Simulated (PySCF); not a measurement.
# C₂H₉NSi₂: core binding energies at several levels of theory, part 2 of 4

PySCF 2.14.0. Atoms count from 0.

## 5. X-ray photoelectron lines: PBE0, X2C

Job settings and geometry (Å):

```
{"job": {"kind": "xps", "xc": "PBE0"}, "charge": 0, "multiplicity": 1}
C     -2.361873    -0.562690     0.802626
N     -1.192281    -0.571768     0.331898
Si    -0.623130     0.380053    -1.033724
C      0.874144     1.343064    -0.457831
Si     2.063648     0.338698     0.610151
H     -3.198027     0.051742     0.400848
H     -2.623051    -1.194352     1.672670
H     -0.227290    -0.587770    -2.098982
H     -1.698816     1.285975    -1.567864
H      1.413483     1.718668    -1.343949
H      0.547207     2.225590     0.117863
H      1.489372     0.098883     1.965718
H      2.366003    -0.974543    -0.036743
H      3.352006     1.084454     0.771482
```

Level: delta-SCF UKS PBE0, pcX-2 on the ionised atom, pcseg-1 elsewhere, spin-free X2C.

Standard output:

```text
ground state, core basis on atom 0 (C), 154 functions
  cycle   1  E = -716.02728036  |g| = 4.12e-01
  cycle   2  E = -715.96405322  |g| = 6.61e-01
  cycle   3  E = -716.06724048  |g| = 1.03e-01
  cycle   4  E = -716.06940584  |g| = 3.56e-02
  cycle   5  E = -716.06971768  |g| = 5.82e-03
  cycle   6  E = -716.06972887  |g| = 1.94e-03
  cycle   7  E = -716.06972920  |g| = 3.73e-04
  E(ground) = -716.06959206 Eh
hole in C 1s of atom 0
  cycle   1  E = -704.78885110  |g| = 1.50e+00
  cycle   2  E = -703.02857702  |g| = 2.01e+00
  cycle   3  E = -705.10121840  |g| = 6.35e-01
  cycle   4  E = -705.27761573  |g| = 4.02e-01
  cycle   5  E = -705.34198948  |g| = 1.43e-01
  cycle   6  E = -705.35048390  |g| = 2.73e-02
  cycle   7  E = -705.35088823  |g| = 1.30e-02
  cycle   8  E = -705.35102760  |g| = 4.56e-03
  cycle   9  E = -705.35107463  |g| = 2.78e-03
  cycle  10  E = -705.35110772  |g| = 1.40e-03
  cycle  11  E = -705.35111848  |g| = 3.98e-04
  E(ion) = -705.35097219 Eh   <S^2> = 0.7951   hole on atom = 1.000   binding energy = 291.669 eV
ground state, core basis on atom 1 (N), 154 functions
  cycle   1  E = -716.08127853  |g| = 7.56e-02
  cycle   2  E = -716.08084977  |g| = 5.23e-02
  cycle   3  E = -716.08094822  |g| = 4.79e-02
  cycle   4  E = -716.08144564  |g| = 1.25e-03
  cycle   5  E = -716.08144736  |g| = 2.21e-04
  E(ground) = -716.08144953 Eh
hole in N 1s of atom 1
  cycle   1  E = -700.52634280  |g| = 1.87e+00
  cycle   2  E = -698.49576095  |g| = 2.27e+00
  cycle   3  E = -700.97728949  |g| = 6.25e-01
  cycle   4  E = -701.20855900  |g| = 2.68e-01
  cycle   5  E = -701.23174633  |g| = 1.24e-01
  cycle   6  E = -701.23845758  |g| = 1.48e-02
  cycle   7  E = -701.23859312  |g| = 6.32e-03
  cycle   8  E = -701.23863003  |g| = 2.95e-03
  cycle   9  E = -701.23864419  |g| = 1.64e-03
  cycle  10  E = -701.23865134  |g| = 6.53e-04
  cycle  11  E = -701.23865303  |g| = 1.21e-04
  E(ion) = -701.23862334 Eh   <S^2> = 0.7754   hole on atom = 1.000   binding energy = 403.894 eV
ground state, core basis on atom 2 (Si), 165 functions
  cycle   1  E = -716.13805711  |g| = 2.10e-01
  cycle   2  E = -716.13791313  |g| = 5.06e-02
  cycle   3  E = -716.13741821  |g| = 6.66e-02
  cycle   4  E = -716.13833855  |g| = 1.28e-02
  cycle   5  E = -716.13837384  |g| = 1.73e-03
  cycle   6  E = -716.13837564  |g| = 2.17e-04
  E(ground) = -716.13819046 Eh
hole in Si 1s of atom 2
  cycle   1  E = -647.27613144  |g| = 4.39e+00
  cycle   2  E = -647.60215130  |g| = 1.95e+00
  cycle   3  E = -648.12944875  |g| = 6.37e-01
  cycle   4  E = -648.32699006  |g| = 2.32e-01
  cycle   5  E = -648.35333108  |g| = 9.45e-02
  cycle   6  E = -648.35699393  |g| = 2.69e-02
  cycle   7  E = -648.35730560  |g| = 6.48e-03
  cycle   8  E = -648.35732993  |g| = 8.73e-04
  cycle   9  E = -648.35733132  |g| = 4.12e-04
  E(ion) = -648.35715833 Eh   <S^2> = 0.7519   hole on atom = 1.000   binding energy = 1844.416 eV
hole in Si 2p of atom 2
  cycle   1  E = -711.88758150  |g| = 1.23e+00
  cycle   2  E = -711.86230843  |g| = 9.93e-01
  cycle   3  E = -712.18970376  |g| = 2.26e-01
  cycle   4  E = -712.21676889  |g| = 7.54e-02
  cycle   5  E = -712.21884203  |g| = 4.25e-02
  cycle   6  E = -712.21959665  |g| = 1.08e-02
  cycle   7  E = -712.21965656  |g| = 9.58e-04
  cycle   8  E = -712.21965739  |g| = 4.31e-04
  E(ion) = -712.21947568 Eh   <S^2> = 0.7527   hole on atom = 1.002   binding energy = 106.634 eV
  2p3/2 = 106.406 eV   2p1/2 = 107.022 eV
ground state, core basis on atom 3 (C), 154 functions
  cycle   1  E = -716.06830823  |g| = 5.87e-02
  cycle   2  E = -716.06830352  |g| = 1.68e-02
  cycle   3  E = -716.06830004  |g| = 1.79e-02
  cycle   4  E = -716.06837895  |g| = 2.68e-03
  cycle   5  E = -716.06838075  |g| = 7.70e-04
  cycle   6  E = -716.06838276  |g| = 5.98e-05
  E(ground) = -716.06814060 Eh
hole in C 1s of atom 3
  cycle   1  E = -704.85443524  |g| = 1.52e+00
  cycle   2  E = -704.40873255  |g| = 1.66e+00
  cycle   3  E = -705.40374463  |g| = 2.56e-01
  cycle   4  E = -705.43051214  |g| = 6.43e-02
  cycle   5  E = -705.43201373  |g| = 3.61e-02
  cycle   6  E = -705.43259213  |g| = 9.47e-03
  cycle   7  E = -705.43263384  |g| = 2.45e-03
  cycle   8  E = -705.43264013  |g| = 7.97e-04
  cycle   9  E = -705.43264066  |g| = 2.66e-04
  E(ion) = -705.43238424 Eh   <S^2> = 0.7632   hole on atom = 1.000   binding energy = 289.414 eV
ground state, core basis on atom 4 (Si), 165 functions
  cycle   1  E = -716.13330218  |g| = 2.08e-01
  cycle   2  E = -716.13334209  |g| = 2.95e-02
  cycle   3  E = -716.13332536  |g| = 2.54e-02
  cycle   4  E = -716.13346196  |g| = 5.29e-03
  cycle   5  E = -716.13346716  |g| = 7.56e-04
  cycle   6  E = -716.13346763  |g| = 2.46e-04
  E(ground) = -716.13340362 Eh
hole in Si 1s of atom 4
  cycle   1  E = -647.28701072  |g| = 4.38e+00
  cycle   2  E = -647.76079059  |g| = 1.85e+00
  cycle   3  E = -648.25472138  |g| = 4.60e-01
  cycle   4  E = -648.35232012  |g| = 1.53e-01
  cycle   5  E = -648.36388948  |g| = 6.57e-02
  cycle   6  E = -648.36580278  |g| = 1.37e-02
  cycle   7  E = -648.36587442  |g| = 5.38e-03
  cycle   8  E = -648.36588949  |g| = 8.66e-04
  cycle   9  E = -648.36589080  |g| = 2.59e-04
  E(ion) = -648.36580910 Eh   <S^2> = 0.7519   hole on atom = 1.000   binding energy = 1844.050 eV
hole in Si 2p of atom 4
  cycle   1  E = -711.89768075  |g| = 1.22e+00
  cycle   2  E = -711.97338368  |g| = 8.82e-01
  cycle   3  E = -712.21661159  |g| = 1.24e-01
  cycle   4  E = -712.22417558  |g| = 6.41e-02
  cycle   5  E = -712.22561792  |g| = 3.55e-02
  cycle   6  E = -712.22619158  |g| = 5.28e-03
  cycle   7  E = -712.22620773  |g| = 1.45e-03
  cycle   8  E = -712.22620868  |g| = 5.05e-04
  cycle   9  E = -712.22620832  |g| = 2.31e-04
  E(ion) = -712.22612652 Eh   <S^2> = 0.7530   hole on atom = 1.002   binding energy = 106.322 eV
  2p3/2 = 106.120 eV   2p1/2 = 106.736 eV
```

Wall time 58 s (1 thread of Arm Neoverse V2, shared host); peak memory 0.64 GiB.

Binding energies by hole, beside the orbital energy of the ground state; the difference holds orbital relaxation and, for a density functional, its self-interaction error:

```
       hole  stands for                  environment  ΔSCF (eV; 2p as the shell's mean)  −ε (eV)   ⟨S²⟩
  C1s on C0          C0                   C=N carbon                             291.67    280.0  0.795
  N1s on N1          N1               imine nitrogen                             403.89    391.4  0.775
Si1s on Si2         Si2  silicon bonded to C, N, 2 H                            1844.42   1806.8  0.752
Si2p on Si2         Si2  silicon bonded to C, N, 2 H                             106.61     99.7  0.753
  C1s on C3          C3       sp3 CH2 bonded to 2 Si                             289.41    278.2  0.763
Si1s on Si4         Si4     silicon bonded to C, 3 H                            1844.05   1806.4  0.752
Si2p on Si4         Si4     silicon bonded to C, 3 H                             106.33     99.3  0.753
```

With the spin-orbit splitting: Si2 2p3/2 106.41, 2p1/2 107.02 eV; Si4 2p3/2 106.12, 2p1/2 106.74 eV. The table gives each 2p level as the mean over the whole 2p shell (two parts 2p3/2, one part 2p1/2), which differs a little from the single hole in the log.

## 6. X-ray photoelectron lines: PBE, X2C

Settings changed since step 5:

```diff
@@ -1,2 +1,2 @@
-{"job": {"kind": "xps", "xc": "PBE0"}, "charge": 0, "multiplicity": 1}
+{"job": {"kind": "xps", "xc": "PBE"}, "charge": 0, "multiplicity": 1}
 C     -2.361873    -0.562690     0.802626
```

Method: delta-SCF UKS PBE, pcX-2 on the ionised atom, pcseg-1 elsewhere, spin-free X2C.

Standard output:

```text
ground state, core basis on atom 0 (C), 154 functions
  cycle   1  E = -715.92412992  |g| = 5.40e-01
  cycle   2  E = -715.68325901  |g| = 1.10e+00
  cycle   3  E = -715.98381896  |g| = 2.64e-01
  cycle   4  E = -715.99962375  |g| = 6.22e-02
  cycle   5  E = -716.00063469  |g| = 1.53e-02
  cycle   6  E = -716.00069484  |g| = 6.53e-03
  cycle   7  E = -716.00071138  |g| = 1.11e-03
  cycle   8  E = -716.00071037  |g| = 2.09e-04
  E(ground) = -716.00049123 Eh
hole in C 1s of atom 0
  cycle   1  E = -704.73595638  |g| = 1.51e+00
  cycle   2  E = -702.25230262  |g| = 2.38e+00
  cycle   3  E = -704.95857950  |g| = 7.42e-01
  cycle   4  E = -705.08994405  |g| = 6.97e-01
  cycle   5  E = -705.28469658  |g| = 1.85e-01
  cycle   6  E = -705.29954369  |g| = 5.48e-02
  cycle   7  E = -705.30108237  |g| = 2.37e-02
  cycle   8  E = -705.30140708  |g| = 6.03e-03
  cycle   9  E = -705.30143264  |g| = 1.03e-03
  cycle  10  E = -705.30143506  |g| = 5.31e-04
  cycle  11  E = -705.30143402  |g| = 2.00e-04
  E(ion) = -705.30119974 Eh   <S^2> = 0.7802   hole on atom = 1.000   binding energy = 291.143 eV
ground state, core basis on atom 1 (N), 154 functions
  cycle   1  E = -716.01160166  |g| = 9.45e-02
  cycle   2  E = -716.00970398  |g| = 9.80e-02
  cycle   3  E = -716.00996580  |g| = 9.19e-02
  cycle   4  E = -716.01185731  |g| = 4.29e-03
  cycle   5  E = -716.01186298  |g| = 1.13e-03
  cycle   6  E = -716.01186290  |g| = 3.01e-04
  E(ground) = -716.01184160 Eh
hole in N 1s of atom 1
  cycle   1  E = -700.46793599  |g| = 1.88e+00
  cycle   2  E = -697.77512203  |g| = 2.63e+00
  cycle   3  E = -700.83402188  |g| = 7.08e-01
  cycle   4  E = -701.05223529  |g| = 5.21e-01
  cycle   5  E = -701.15374500  |g| = 2.26e-01
  cycle   6  E = -701.17886818  |g| = 4.54e-02
  cycle   7  E = -701.17993402  |g| = 2.05e-02
  cycle   8  E = -701.18012288  |g| = 5.19e-03
  cycle   9  E = -701.18014178  |g| = 1.30e-03
  cycle  10  E = -701.18014560  |g| = 5.27e-04
  cycle  11  E = -701.18014476  |g| = 1.72e-04
  E(ion) = -701.18007459 Eh   <S^2> = 0.7679   hole on atom = 1.000   binding energy = 403.593 eV
ground state, core basis on atom 2 (Si), 165 functions
  cycle   1  E = -716.06946775  |g| = 2.69e-01
  cycle   2  E = -716.06890252  |g| = 7.46e-02
  cycle   3  E = -716.06604949  |g| = 1.31e-01
  cycle   4  E = -716.06959743  |g| = 3.45e-02
  cycle   5  E = -716.06986595  |g| = 6.29e-03
  cycle   6  E = -716.06987529  |g| = 1.02e-03
  cycle   7  E = -716.06987565  |g| = 2.43e-04
  E(ground) = -716.06959088 Eh
hole in Si 1s of atom 2
  cycle   1  E = -647.24072703  |g| = 4.42e+00
  cycle   2  E = -646.69188306  |g| = 2.54e+00
  cycle   3  E = -647.44465846  |g| = 1.16e+00
  cycle   4  E = -648.17561484  |g| = 5.18e-01
  cycle   5  E = -648.24721833  |g| = 4.26e-01
  cycle   6  E = -648.32701098  |g| = 9.49e-02
  cycle   7  E = -648.33095697  |g| = 3.46e-02
  cycle   8  E = -648.33158334  |g| = 9.50e-03
  cycle   9  E = -648.33163574  |g| = 2.61e-03
  cycle  10  E = -648.33163990  |g| = 4.98e-04
  E(ion) = -648.33137605 Eh   <S^2> = 0.7515   hole on atom = 1.000   binding energy = 1843.251 eV
hole in Si 2p of atom 2
  cycle   1  E = -711.82786808  |g| = 1.24e+00
  cycle   2  E = -711.30293498  |g| = 1.44e+00
  cycle   3  E = -712.05444104  |g| = 4.10e-01
  cycle   4  E = -712.14606829  |g| = 1.79e-01
  cycle   5  E = -712.15482402  |g| = 1.36e-01
  cycle   6  E = -712.16259860  |g| = 3.77e-02
  cycle   7  E = -712.16337122  |g| = 4.12e-03
  cycle   8  E = -712.16337666  |g| = 2.19e-03
  cycle   9  E = -712.16338040  |g| = 7.23e-04
  cycle  10  E = -712.16338017  |g| = 7.89e-05
  E(ion) = -712.16310511 Eh   <S^2> = 0.7518   hole on atom = 1.002   binding energy = 106.301 eV
  2p3/2 = 106.066 eV   2p1/2 = 106.690 eV
ground state, core basis on atom 3 (C), 154 functions
  cycle   1  E = -715.99892926  |g| = 7.41e-02
  cycle   2  E = -715.99876575  |g| = 3.30e-02
  cycle   3  E = -715.99866568  |g| = 3.94e-02
  cycle   4  E = -715.99905733  |g| = 8.59e-03
  cycle   5  E = -715.99907666  |g| = 3.17e-03
  cycle   6  E = -715.99907820  |g| = 3.02e-04
  E(ground) = -715.99871689 Eh
hole in C 1s of atom 3
  cycle   1  E = -704.79508232  |g| = 1.53e+00
  cycle   2  E = -702.85665851  |g| = 2.32e+00
  cycle   3  E = -705.21215381  |g| = 5.48e-01
  cycle   4  E = -705.25567913  |g| = 4.93e-01
  cycle   5  E = -705.35167481  |g| = 2.19e-01
  cycle   6  E = -705.37318681  |g| = 6.07e-02
  cycle   7  E = -705.37511652  |g| = 1.12e-02
  cycle   8  E = -705.37519361  |g| = 2.81e-03
  cycle   9  E = -705.37519945  |g| = 9.00e-04
  cycle  10  E = -705.37519888  |g| = 2.97e-04
  E(ion) = -705.37482073 Eh   <S^2> = 0.7609   hole on atom = 1.000   binding energy = 289.091 eV
ground state, core basis on atom 4 (Si), 165 functions
  cycle   1  E = -716.06500846  |g| = 2.67e-01
  cycle   2  E = -716.06499054  |g| = 4.51e-02
  cycle   3  E = -716.06480674  |g| = 4.48e-02
  cycle   4  E = -716.06518521  |g| = 1.39e-02
  cycle   5  E = -716.06523416  |g| = 2.70e-03
  cycle   6  E = -716.06523542  |g| = 1.15e-03
  cycle   7  E = -716.06523637  |g| = 1.34e-04
  E(ground) = -716.06511985 Eh
hole in Si 1s of atom 4
  cycle   1  E = -647.25052863  |g| = 4.42e+00
  cycle   2  E = -645.73435128  |g| = 2.64e+00
  cycle   3  E = -642.24117064  |g| = 2.52e+00
  cycle   4  E = -648.20870272  |g| = 4.79e-01
  cycle   5  E = -648.24845438  |g| = 3.94e-01
  cycle   6  E = -648.33274282  |g| = 9.69e-02
  cycle   7  E = -648.33774554  |g| = 4.11e-02
  cycle   8  E = -648.33841202  |g| = 1.90e-02
  cycle   9  E = -648.33858075  |g| = 4.74e-03
  cycle  10  E = -648.33859144  |g| = 1.16e-03
  cycle  11  E = -648.33859365  |g| = 2.50e-04
  E(ion) = -648.33845313 Eh   <S^2> = 0.7515   hole on atom = 1.000   binding energy = 1842.936 eV
hole in Si 2p of atom 4
  cycle   1  E = -711.83692131  |g| = 1.23e+00
  cycle   2  E = -710.37684294  |g| = 1.65e+00
  cycle   3  E = -711.84696748  |g| = 7.34e-01
  cycle   4  E = -712.12877218  |g| = 2.57e-01
  cycle   5  E = -712.14064239  |g| = 2.41e-01
  cycle   6  E = -712.16651206  |g| = 6.27e-02
  cycle   7  E = -712.16854945  |g| = 1.77e-02
  cycle   8  E = -712.16873063  |g| = 5.46e-03
  cycle   9  E = -712.16874503  |g| = 1.46e-03
  cycle  10  E = -712.16874553  |g| = 3.19e-04
  E(ion) = -712.16864038 Eh   <S^2> = 0.7518   hole on atom = 1.002   binding energy = 106.029 eV
  2p3/2 = 105.816 eV   2p1/2 = 106.439 eV
```

It took 31 s on 1 thread of Arm Neoverse V2, shared host; peak memory 0.57 GiB.

Binding energies by hole, beside the orbital energy of the ground state; the difference holds orbital relaxation and, for a density functional, its self-interaction error:

```
       hole  stands for                  environment  ΔSCF (eV; 2p as the shell's mean)  −ε (eV)   ⟨S²⟩
  C1s on C0          C0                   C=N carbon                             291.14    270.6  0.780
  N1s on N1          N1               imine nitrogen                             403.59    380.5  0.768
Si1s on Si2         Si2  silicon bonded to C, N, 2 H                            1843.25   1783.6  0.751
Si2p on Si2         Si2  silicon bonded to C, N, 2 H                             106.27     94.2  0.752
  C1s on C3          C3       sp3 CH2 bonded to 2 Si                             289.09    269.0  0.761
Si1s on Si4         Si4     silicon bonded to C, 3 H                            1842.94   1783.2  0.751
Si2p on Si4         Si4     silicon bonded to C, 3 H                             106.02     93.8  0.752
```

With the spin-orbit splitting: Si2 2p3/2 106.07, 2p1/2 106.69 eV; Si4 2p3/2 105.82, 2p1/2 106.44 eV. The table gives each 2p level as the mean over the whole 2p shell (two parts 2p3/2, one part 2p1/2), which differs a little from the single hole in the log.

(Part 2 of 4 ends here.)
